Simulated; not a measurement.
Write a Python script for the Python package of the program (0.2.0) that makes a geometry optimisation of C2H5BN2, SMILES NCB1C=N1. Use: CAM-B3LYP, cc-pVDZ basis, multiplicity 1.

The script reads `c2h5bn2.xyz`:
```text
10

N    -1.57670   -0.07370    0.85490
C    -0.26290   -0.54080    0.74340
B     0.47290    0.07200   -0.53100
C     1.78760    0.47670   -1.22360
N     0.52730    0.54690   -1.89480
H    -1.59800    1.03040    0.92010
H    -2.12000   -0.27130   -0.02670
H    -0.24440   -1.62700    0.64520
H     0.30460   -0.25780    1.70850
H     2.79260    0.59350   -1.19300
```

The script, `opt.py`:
```python
"""Geometry optimisation of C2H5BN2."""

import itertools

import dft as az
from ase.data import atomic_numbers, covalent_radii
import numpy as np

system = az.Crystal.molecule_from_extxyz("c2h5bn2.xyz")

calc = (
    system.calculation()
    .basis(gaussian="cc-pVDZ")
    .functional("CAM-B3LYP")
    .accuracy("medium")
    .scf(lower_state_search="light")
)
symbols = [site.symbol for site in system.cartesian_sites]
start = np.array([site.position_ang for site in system.cartesian_sites], dtype=float)
def progress(event):
    if event["event"] == "relax_step":
        row = event["data"]
        print(f"step {row['step']:3d}  E = {row['lagrangian_ev']:.6f} eV  largest force component {row['allowed_force_max_ev_ang']:.4f} eV/A")


report = calc.relax(force_tolerance=0.02).session().plan().execute(on_event=progress).report
end = np.array(report["positions_ang"])

print("reference energy %16.6f eV" % report["reference_energy_ev"])
print("total energy     %16.6f eV" % report["free_energy_ev"])
print("occupied orbitals outside the frozen core (up, down):", report["n_occupied"], " frozen:", report["n_frozen"], " virtual:", report["n_virtual"])

# pairs closer than 1.2 times the sum of covalent radii, before or after
radius = [covalent_radii[atomic_numbers[s]] for s in symbols]
span = lambda where, i, j: np.linalg.norm(where[i] - where[j])
bonded = [(i, j) for i, j in itertools.combinations(range(len(symbols)), 2) if min(span(start, i, j), span(end, i, j)) < 1.2 * (radius[i] + radius[j])]
print("pair        before    after (A)")
for i, j in bonded:
    print(f"{symbols[i]}{i}-{symbols[j]}{j}".ljust(10), f"{span(start, i, j):8.4f} {span(end, i, j):8.4f}")
with open("c2h5bn2_opt.xyz", "w") as handle:
    handle.write(f"{len(symbols)}\nrelaxed C2H5BN2\n")
    handle.writelines(f"{s:2s} {x:11.6f} {y:11.6f} {z:11.6f}\n" for s, (x, y, z) in zip(symbols, end))
```

`python opt.py` gives:
```text
step   1  E = -5805.997566 eV  largest force component 9.6686 eV/A
step   2  E = -5807.021284 eV  largest force component 3.5425 eV/A
step   3  E = -5807.267316 eV  largest force component 2.2779 eV/A
step   4  E = -5807.315533 eV  largest force component 0.5810 eV/A
step   5  E = -5807.329407 eV  largest force component 0.3760 eV/A
step   6  E = -5807.335773 eV  largest force component 0.0778 eV/A
step   7  E = -5807.336827 eV  largest force component 0.0111 eV/A
step   8  E = -5807.336257 eV  largest force component 0.1817 eV/A
step   9  E = -5807.337042 eV  largest force component 0.0450 eV/A
step  10  E = -5807.337092 eV  largest force component 0.0448 eV/A
step  11  E = -5807.337156 eV  largest force component 0.0029 eV/A
reference energy     -5807.337269 eV
total energy         -5807.337269 eV
occupied orbitals outside the frozen core (up, down): [18, 18]  frozen: 0  virtual: [77, 77]
pair        before    after (A)
N0-C1        1.3988   1.4712
N0-H5        1.1062   1.0211
N0-H6        1.0542   1.0211
C1-B2        1.5941   1.5556
C1-H7        1.0908   1.1049
C1-H8        1.1548   1.1049
B2-C3        1.5401   1.4521
B2-N4        1.4451   1.4397
C3-N4        1.4296   1.3067
C3-H9        1.0122   1.0951
```

File `c2h5bn2_opt.xyz` afterwards:
```text
10
relaxed C2H5BN2
N    -1.672947   -0.094504    0.790264
C    -0.258080   -0.497488    0.773441
B     0.637384    0.076527   -0.361638
C     1.787650    0.361195   -1.200912
N     0.653644    0.923188   -1.525969
H    -1.725915    0.924644    0.825948
H    -2.096267   -0.336701   -0.106884
H    -0.203977   -1.600741    0.745778
H     0.194719   -0.243166    1.748635
H     2.766789    0.435945   -1.685663
```

The settings weren't tested for convergence. The end point is the stationary point reached from this start; no frequency run checks that it is a minimum, and the basis set is modest. Finished in 52 s on 1 thread of Arm Neoverse V1, on a shared host, peak memory 0.29 GiB.

(Lines on the test bed's own set-up are left out of the output.)
